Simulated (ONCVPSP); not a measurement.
# Fe: generating and testing an ONCV potential

Aim: build the potential from the settings below, then test how well it stands in for the atom: other configurations, scattering, ghost states and the plane-wave cutoff that it needs.

The numbers are computed with ONCVPSP 4.0.1 (PBE, scalar-relativistic, spin-unpolarised reference atom).

## 1. The design

Typed settings, in words:

```
element                 : iron (Fe, Z = 26)
type                    : optimised norm-conserving Vanderbilt (ONCV)
frozen core             : [Ne]
valence charge          : 16
reference configuration : 3s2 3p6 3d6 4s2
partial waves           : 3s+4s: rc 1.50 bohr, ncon 4, nbas 9, qcut 9.1 1/bohr, 2 projectors; 3p: rc 0.75 bohr, ncon 4, nbas 7, qcut 11.6 1/bohr, 2 projectors, debl 1.4 Ha; 3d: rc 1.50 bohr, ncon 4, nbas 9, qcut 11.9 1/bohr, 2 projectors, debl 0.9 Ha
local potential         : polynomial inside 0.50 bohr (lpopt 5, dvloc0 0 Ha)
core correction         : Teter function, fcfact 4.5, rcfact 1.45
```

The outer shells as boxes (Hund's rule for the drawing; the calculation is spin-unpolarised):

```
[Ne] core
3s [↑↓]
3p [↑↓][↑↓][↑↓]
3d [↑↓][↑ ][↑ ][↑ ][↑ ]
4s [↑↓]
```

## 2. Generating the potential

File Fe.dat:

```
# ATOM AND REFERENCE CONFIGURATION
# atsym  z   nc   nv     iexc    psfile
  Fe 26.00    3    4        4      upf
#
#   n    l    f
    1    0    2.00
    2    0    2.00
    2    1    6.00
    3    0    2.00
    3    1    6.00
    3    2    6.00
    4    0    2.00
#
# PSEUDOPOTENTIAL AND OPTIMIZATION
# lmax
    2
#
#   l,   rc,      ep,       ncon, nbas, qcut
    0    1.50    0.00    4    9    9.10
    1    0.75    0.00    4    7   11.60
    2    1.50    0.00    4    9   11.90
#
# LOCAL POTENTIAL
# lloc, lpopt,  rc(5),   dvloc0
    4    5    0.50    0.00
#
# VANDERBILT-KLEINMAN-BYLANDER PROJECTORs
# l, nproj, debl
    0    2    1.60
    1    2    1.40
    2    2    0.90
#
# MODEL CORE CHARGE
# icmod, fcfact, rcfact
    3    4.50    1.45
#
# LOG DERIVATIVE ANALYSIS
# epsh1, epsh2, depsh
   -5.00    5.00    0.04
#
# OUTPUT GRID
# rlmax, drl
    6.00    0.01
#
# TEST CONFIGURATIONS
# ncnf
    4
# nvcnf
#   n    l    f
    4
    3    0    2.00
    3    1    6.00
    3    2    6.00
    4    0    1.00
#
    4
    3    0    2.00
    3    1    6.00
    3    2    6.00
    4    0    0.00
#
    4
    3    0    2.00
    3    1    6.00
    3    2    5.00
    4    0    0.00
#
    5
    3    0    2.00
    3    1    6.00
    3    2    6.00
    4    0    1.00
    4    1    1.00
#
```

The run is started by

```
$ oncvpsp.x < Fe.dat > Fe.out
```

What the program wrote to Fe.out (without the consistency checks and plot data):

```text
ONCVPSP  (Optimized Norm-Conservinng Vanderbilt PSeudopotential)
scalar-relativistic version 4.0.1

#   n    l    f        energy (Ha)
    1    0    2.00    -2.5720573E+02
    2    0    2.00    -3.0124388E+01
    2    1    6.00    -2.5667700E+01
    3    0    2.00    -3.4550910E+00
    3    1    6.00    -2.2065344E+00
    3    2    6.00    -2.7580115E-01
    4    0    2.00    -1.9448241E-01

Reference configufation results
  iterations    29
  all-electron total energy (Ha)   -1.27244976D+03

Begin loop to  construct optimized pseudo wave functions
and semi-local pseudopoentials for all angular momenta

Calculating optimized projector #   1

 for l=   0

    Fraction of norm inside rc  0.972829
    Optimizing pswf for qcut=   9.11 a_B^-1,  ecut=  41.47 Ha
    Residual kinetic energy error=  1.01D-07 Ha

    Energy error per electron        Cutoff
         Ha          eV             Ha
         0.01000     0.27211        9.30
         0.00100     0.02721       22.44
         0.00010     0.00272       29.20
         0.00001     0.00027       33.97

Calculating optimized projector #   2

 for l=   0

    Fraction of norm inside rc  0.060565
    Optimizing pswf for qcut=   9.11 a_B^-1,  ecut=  41.47 Ha
    Residual kinetic energy error=  2.17D-07 Ha

    Energy error per electron        Cutoff
         Ha          eV             Ha
         0.01000     0.27211        6.89
         0.00100     0.02721       18.64
         0.00010     0.00272       27.99
         0.00001     0.00027       33.84

WARNING wellstate: negative energy specified for n= 4 l=  1
WARNING scattering state with energy  0.25000000
WARNING will be used for the first projector

   Wellstate for l =  1  n =  4
     eigenvalue =   0.2500
     asymptotic potential =   0.7500
     half-point radius =  3.4023

Calculating optimized projector #   1

 for l=   1

    Fraction of norm inside rc  0.422055
    Optimizing pswf for qcut=  11.61 a_B^-1,  ecut=  67.45 Ha
    Residual kinetic energy error=  7.10D-04 Ha

    Energy error per electron        Cutoff
         Ha          eV             Ha
         0.01000     0.27211       27.20
         0.00100     0.02721       64.18
         0.00010     0.00272      184.19
         0.00001     0.00027      245.37

Calculating optimized projector #   2

 for l=   1

    Fraction of norm inside rc  0.037453
    Optimizing pswf for qcut=  11.61 a_B^-1,  ecut=  67.45 Ha
    Residual kinetic energy error=  1.44D-04 Ha

    Energy error per electron        Cutoff
         Ha          eV             Ha
         0.01000     0.27211       19.01
         0.00100     0.02721       28.85
         0.00010     0.00272      105.30
         0.00001     0.00027      332.61

   Wellstate for l =  2  n =  4
     eigenvalue =   0.6242
     asymptotic potential =   1.1242
     half-point radius =  3.8456

Calculating optimized projector #   1

 for l=   2

    Fraction of norm inside rc  0.778227
    Optimizing pswf for qcut=  11.91 a_B^-1,  ecut=  70.94 Ha
    Residual kinetic energy error=  1.88D-07 Ha

    Energy error per electron        Cutoff
         Ha          eV             Ha
         0.01000     0.27211       40.92
         0.00100     0.02721       49.28
         0.00010     0.00272       56.04
         0.00001     0.00027       61.52

Calculating optimized projector #   2

 for l=   2

    Fraction of norm inside rc  0.103007
    Optimizing pswf for qcut=  11.91 a_B^-1,  ecut=  70.94 Ha
    Residual kinetic energy error=  6.03D-08 Ha

    Energy error per electron        Cutoff
         Ha          eV             Ha
         0.01000     0.27211       36.92
         0.00100     0.02721       46.73
         0.00010     0.00272       54.70
         0.00001     0.00027       60.94

Construct Vanderbilt / Kleinmman-Bylander projectors

B matrix Hermiticity error, ll=   0
   1   2    2.9713E-04

  Orthonormal projector coefficients  2.5224E+01  2.0127E+00

B matrix Hermiticity error, ll=   1
   1   2    2.7481E-04

  Orthonormal projector coefficients  2.2312E+01  7.6023E+00

B matrix Hermiticity error, ll=   2
   1   2    8.5075E-05

  Orthonormal projector coefficients -9.2289E+00 -3.8291E+00

Model core correction analysis
  based on d2Exc/dn_idn_j

d2excae - all-electron derivatives

   -4.312944D-02   -3.986181D-02   -2.833845D-02   -1.981952D-03
   -3.986207D-02   -3.808009D-02   -2.799265D-02   -2.367431D-03
   -2.833893D-02   -2.799293D-02   -2.554679D-02   -7.157213D-03
   -1.981758D-03   -2.367053D-03   -7.155495D-03   -3.123104D-02

d2excps - pseudofunction derivatives with no core correction

   -5.381792D-02   -4.062999D-02   -2.891523D-02   -2.881781D-03
   -4.063159D-02   -3.938353D-02   -3.046322D-02   -2.436732D-03
   -2.891560D-02   -3.046345D-02   -2.708784D-02   -7.047288D-03
   -2.882423D-03   -2.436358D-03   -7.045571D-03   -3.128756D-02

rms 2nd derivative error    2.894283E-03

rmatch, rhocmatch    0.4194   39.1275

Teter function model core charge with specified parameters

d2excps - pseudofunction derivatives with core correction

   -3.855779D-02   -3.623890D-02   -2.741586D-02   -1.873555D-03
   -3.623880D-02   -3.699695D-02   -2.950093D-02   -2.150973D-03
   -2.741594D-02   -2.950112D-02   -2.672734D-02   -6.944011D-03
   -1.873336D-03   -2.150585D-03   -6.942292D-03   -3.122152D-02

rms 2nd derivative error    1.873854E-03

Pseudoatom total energy -122.783003

Diagnostic tests using Vanderbilt-Kleinman-Bylander pseudopotentials
  1 or more projectors used as specified by nproj input data

   l    rcore       rmatch      e in        delta e   norm test  slope test

   0   1.5086633   1.5544696  -3.4550910   0.0000033   1.0001730   1.0001517
   0   1.5086633   1.5544696  -0.1944824   0.0000027   1.0000283   1.0000225

   1   0.7537487   0.7766341  -2.2065344  -0.0000456   1.0001734   1.0003273
   1   0.7537487   0.7766341   0.2500000   0.0000681   1.0004714   1.0004714

   2   1.5086633   1.5544696  -0.2758012  -0.0000026   1.0000981   1.0001063
   2   1.5086633   1.5544696   0.6241989   0.0000009   1.0002142   1.0002142

 Testing for bound ghosts
   n   l    E NL Schr. Eq   E Basis Diag.   E Cutoff

   1   0       -3.455088       -3.455086    154.25
   2   0       -0.194480       -0.117666    154.25

   2   1       -2.206580       -2.184061    389.11

   3   2       -0.275804       -0.273212    194.80

 Testing for highly-localized positive-energy ghosts
       l    <radius>/rc     E Basis Diag.   E Cutoff

       0        0.377521        4.180462    154.25  WARNING - GHOST(+)

Test configuration 0

   n   l     f        eae           eps        diff
   1   0  2.0000 -257.20572988
   2   0  2.0000  -30.12438750
   2   1  6.0000  -25.66770032
   3   0  2.0000   -3.45509099   -3.45508767    3.32D-06
   3   1  6.0000   -2.20653441   -2.20658001   -4.56D-05
   3   2  6.0000   -0.27580115   -0.27580375   -2.60D-06
   4   0  2.0000   -0.19448241   -0.19447969    2.72D-06

    Total energies and differences
      AE_ref= -1.27244976D+03  AE_tst= -1.27244976D+03  dif=  0.00D+00
      PS_ref= -1.22783003D+02  PS_tst= -1.22783003D+02  dif= -5.68D-13
      PSP excitation error=  5.68D-13

Test configuration 1

   n   l     f        eae           eps        diff
   1   0  2.0000 -257.52143923
   2   0  2.0000  -30.43309633
   2   1  6.0000  -25.97699549
   3   0  2.0000   -3.76841372   -3.76879982   -3.86D-04
   3   1  6.0000   -2.52035344   -2.52049332   -1.40D-04
   3   2  6.0000   -0.58637748   -0.58667961   -3.02D-04
   4   0  1.0000   -0.45307640   -0.45301091    6.55D-05

    Total energies and differences
      AE_ref= -1.27244976D+03  AE_tst= -1.27212896D+03  dif=  3.21D-01
      PS_ref= -1.22783003D+02  PS_tst= -1.22462204D+02  dif=  3.21D-01
      PSP excitation error= -8.34D-07

Test configuration 2

   n   l     f        eae           eps        diff
   1   0  2.0000 -257.89188151
   2   0  2.0000  -30.79313517
   2   1  6.0000  -26.33789794
   3   0  2.0000   -4.13325749   -4.13455461   -1.30D-03
   3   1  6.0000   -2.88533696   -2.88580012   -4.63D-04
   3   2  6.0000   -0.94508788   -0.94591544   -8.28D-04

    Total energies and differences
      AE_ref= -1.27244976D+03  AE_tst= -1.27153351D+03  dif=  9.16D-01
      PS_ref= -1.22783003D+02  PS_tst= -1.21866800D+02  dif=  9.16D-01
      PSP excitation error=  4.59D-05

Test configuration 3

   n   l     f        eae           eps        diff
   1   0  2.0000 -258.60395753
   2   0  2.0000  -31.52836909
   2   1  6.0000  -27.07108001
   3   0  2.0000   -4.82036848   -4.82265860   -2.29D-03
   3   1  6.0000   -3.56325652   -3.56335671   -1.00D-04
   3   2  5.0000   -1.58812892   -1.58567350    2.46D-03

    Total energies and differences
      AE_ref= -1.27244976D+03  AE_tst= -1.27027584D+03  dif=  2.17D+00
      PS_ref= -1.22783003D+02  PS_tst= -1.20609437D+02  dif=  2.17D+00
      PSP excitation error=  3.54D-04

Test configuration 4

   n   l     f        eae           eps        diff
   1   0  2.0000 -257.27004043
   2   0  2.0000  -30.18516939
   2   1  6.0000  -25.72869048
   3   0  2.0000   -3.51907474   -3.51952729   -4.53D-04
   3   1  6.0000   -2.27069011   -2.27087169   -1.82D-04
   3   2  6.0000   -0.33769654   -0.33788181   -1.85D-04
   4   0  1.0000   -0.23373678   -0.23372011    1.67D-05
   4   1  1.0000   -0.07793160   -0.07791958    1.20D-05

    Total energies and differences
      AE_ref= -1.27244976D+03  AE_tst= -1.27229889D+03  dif=  1.51D-01
      PS_ref= -1.22783003D+02  PS_tst= -1.22632126D+02  dif=  1.51D-01
      PSP excitation error= -1.14D-05
```

It took 3.2 s on 1 thread of Intel Xeon 6975P-C, shared host.

The projector energies used in the p channel were -2.207, 0.250 Ha; the program set a typed value aside.

All-electron and pseudo partial waves u(r) = r·R(r), from the program's wave files:

| r (bohr) | 3s AE | 3s PS |
| --- | --- | --- |
| 0.075 | 0.0132 | 0.1895 |
| 0.150 | -0.5983 | 0.3739 |
| 0.225 | -0.5760 | 0.5480 |
| 0.300 | -0.1775 | 0.7067 |
| 0.375 | 0.3043 | 0.8450 |
| 0.450 | 0.7162 | 0.9584 |
| 0.525 | 1.0053 | 1.0427 |
| 0.600 | 1.1722 | 1.0959 |
| 0.675 | 1.2373 | 1.1169 |
| 0.750 | 1.2284 | 1.1072 |
| 0.825 | 1.1702 | 1.0700 |
| 0.900 | 1.0825 | 1.0102 |
| 0.975 | 0.9801 | 0.9335 |
| 1.050 | 0.8729 | 0.8463 |
| 1.125 | 0.7677 | 0.7544 |
| 1.200 | 0.6686 | 0.6629 |
| 1.275 | 0.5776 | 0.5757 |
| 1.350 | 0.4958 | 0.4953 |
| 1.425 | 0.4233 | 0.4232 |
| 1.500 | 0.3598 | 0.3597 |
| 1.575 | 0.3047 | 0.3046 |
| 1.650 | 0.2572 | 0.2572 |
| 1.725 | 0.2166 | 0.2165 |
| 1.800 | 0.1820 | 0.1819 |
| 1.875 | 0.1526 | 0.1525 |
| 1.950 | 0.1277 | 0.1277 |

Densities times 4π (e/bohr³); a dash where the program caps the true core:

| r (bohr) | pseudo valence | true core | model core |
| --- | --- | --- | --- |
| 0.075 | 14.64 | – | 167.8 |
| 0.225 | 22.37 | – | 113.5 |
| 0.375 | 35.36 | 76.62 | 50.37 |
| 0.525 | 42.57 | 7.655 | 13.49 |
| 0.675 | 36.33 | 0.7114 | 1.777 |
| 0.825 | 23.56 | 0.06486 | 0.05324 |
| 0.975 | 13.18 | 0.005882 | 0.002981 |
| 1.125 | 7.042 | 0.0005427 | 0.0009039 |
| 1.275 | 3.847 | 5.11e-05 | 0.0001035 |
| 1.425 | 2.213 | 4.878e-06 | 6.392e-05 |
| 1.575 | 1.352 | 4.904e-07 | 8.785e-06 |
| 1.725 | 0.881 | 0 | 8.42e-06 |
| 1.875 | 0.6106 | 0 | 0 |

## 3. Transferability, from the output's test configurations

Energies count from the reference configuration 3s2 3p6 3d6 4s2; the error is all-electron less pseudo.

| valence configuration | charge | ΔE all-electron (eV) | error AE − PS (meV) |
| --- | --- | --- | --- |
| 3s2 3p6 3d6 4s1 | +1 | 8.729 | 0.0 |
| 3s2 3p6 3d6 4s0 | +2 | 24.932 | +1.2 |
| 3s2 3p6 3d5 4s0 | +3 | 59.155 | +9.6 |
| 3s2 3p6 3d6 4s1 4p1 | 0 | 4.105 | -0.3 |

## 4. Scattering by logarithmic derivatives

Taken from the files of the generation run. The phase is arctan(r·R′/R) of the radial function R, unwrapped, with energies in Ha. A pole is an energy at which the radial function vanishes at the test radius. The pseudo phase is shifted by a multiple of π to meet the all-electron one at the reference energy. Levels narrower than the energy grid can be missing from the poles. The last column is the largest difference on the grid between −0.5 and +0.5 Ha.

```tsv
channel	radius (bohr)	reference (Ha)	poles AE	poles PS	window around the reference with phases within 0.05 rad (Ha)	largest difference near zero (rad)
s	1.53	-0.19	-3.18	-3.18, 4.11	below 3.8	0.000
p	0.76	-2.21	none	none	the whole range	0.000
d	1.53	-0.28	0.33	0.33	the whole range	0.000
```

Phases (rad) along the scan:

| E (Ha) | s AE | s PS | p AE | p PS |
| --- | --- | --- | --- | --- |
| -4.96 | 1.169 | 1.169 | -0.100 | -0.101 |
| -4.48 | 1.042 | 1.042 | -0.267 | -0.267 |
| -4.00 | 0.531 | 0.530 | -0.428 | -0.428 |
| -3.52 | -1.250 | -1.250 | -0.576 | -0.576 |
| -3.04 | -1.630 | -1.631 | -0.707 | -0.707 |
| -2.56 | -1.756 | -1.756 | -0.821 | -0.821 |
| -2.08 | -1.840 | -1.840 | -0.918 | -0.918 |
| -1.60 | -1.918 | -1.919 | -1.001 | -1.001 |
| -1.12 | -2.011 | -2.011 | -1.071 | -1.071 |
| -0.64 | -2.140 | -2.140 | -1.132 | -1.132 |
| -0.16 | -2.342 | -2.342 | -1.184 | -1.184 |
| 0.32 | -2.689 | -2.689 | -1.229 | -1.229 |
| 0.80 | -3.227 | -3.228 | -1.269 | -1.269 |
| 1.28 | -3.757 | -3.761 | -1.304 | -1.304 |
| 1.76 | -4.093 | -4.099 | -1.335 | -1.335 |
| 2.24 | -4.286 | -4.294 | -1.363 | -1.363 |
| 2.72 | -4.405 | -4.416 | -1.388 | -1.388 |
| 3.20 | -4.485 | -4.501 | -1.411 | -1.411 |
| 3.68 | -4.542 | -4.575 | -1.431 | -1.432 |
| 4.16 | -4.586 | -4.767 | -1.451 | -1.451 |
| 4.64 | -4.622 | -7.693 | -1.469 | -1.469 |

## 5. Convergence and ghost test

Read off the output, the cutoffs (Ha) at which the residual kinetic energy of the hardest occupied pseudo-wave falls to 1 and 0.1 mHa per electron: 64 Ha and 184 Ha.

The program's own ghost test: no bound ghost flagged; GHOST(+) flagged for s at 113.8 eV.

Cutoff (Ha) at which the first wave of each channel reaches a given error (Ha per electron):

| error | s | p | d |
| --- | --- | --- | --- |
| 1.0e-02 | 9.3 | 27.2 | 40.9 |
| 3.2e-03 | 16.8 | 52.9 | 45.3 |
| 1.0e-03 | 22.4 | 64.2 | 49.3 |
| 3.2e-04 | 26.2 | 97.2 | 52.8 |
| 1.0e-04 | 29.2 | 184.2 | 56.0 |
| 3.2e-05 | 31.9 | 223.1 | 58.9 |
| 1.0e-05 | 34.0 | 245.4 | 61.5 |

## 6. What came out

```
                                                quantity                          value
  cutoffs for 1 and 0.1 mHa per electron, occupied waves               64 Ha and 184 Ha
                                            bound ghosts                     none found
                                          GHOST(+) flags                    s at 114 eV
                            largest test error (AE − PS)  +9.6 meV, for 3s2 3p6 3d5 4s0
largest phase difference near zero energy, channels read                      0.000 rad
 rms error of d²Exc/dn², without and with the model core              2.89 and 1.87 mHa
                 projector energies reset by the program            p: -2.207, 0.250 Ha
```

By total energies transferability is good: the largest error is 9.6 meV on 59.2 eV, for 3s2 3p6 3d5 4s0. By its cutoff, 64 Ha for the looser tolerance, it is hard. The tighter tolerance needs 184 Ha, and converged work needs a cutoff nearer that. At the looser tolerance the 3p wave is the slowest; 3d needs 49 Ha. It is free of bound ghosts as far as tested. Near zero energy the phases of the channels with partial waves agree within 0.001 rad. The program also flags highly localised states, GHOST(+) (s).
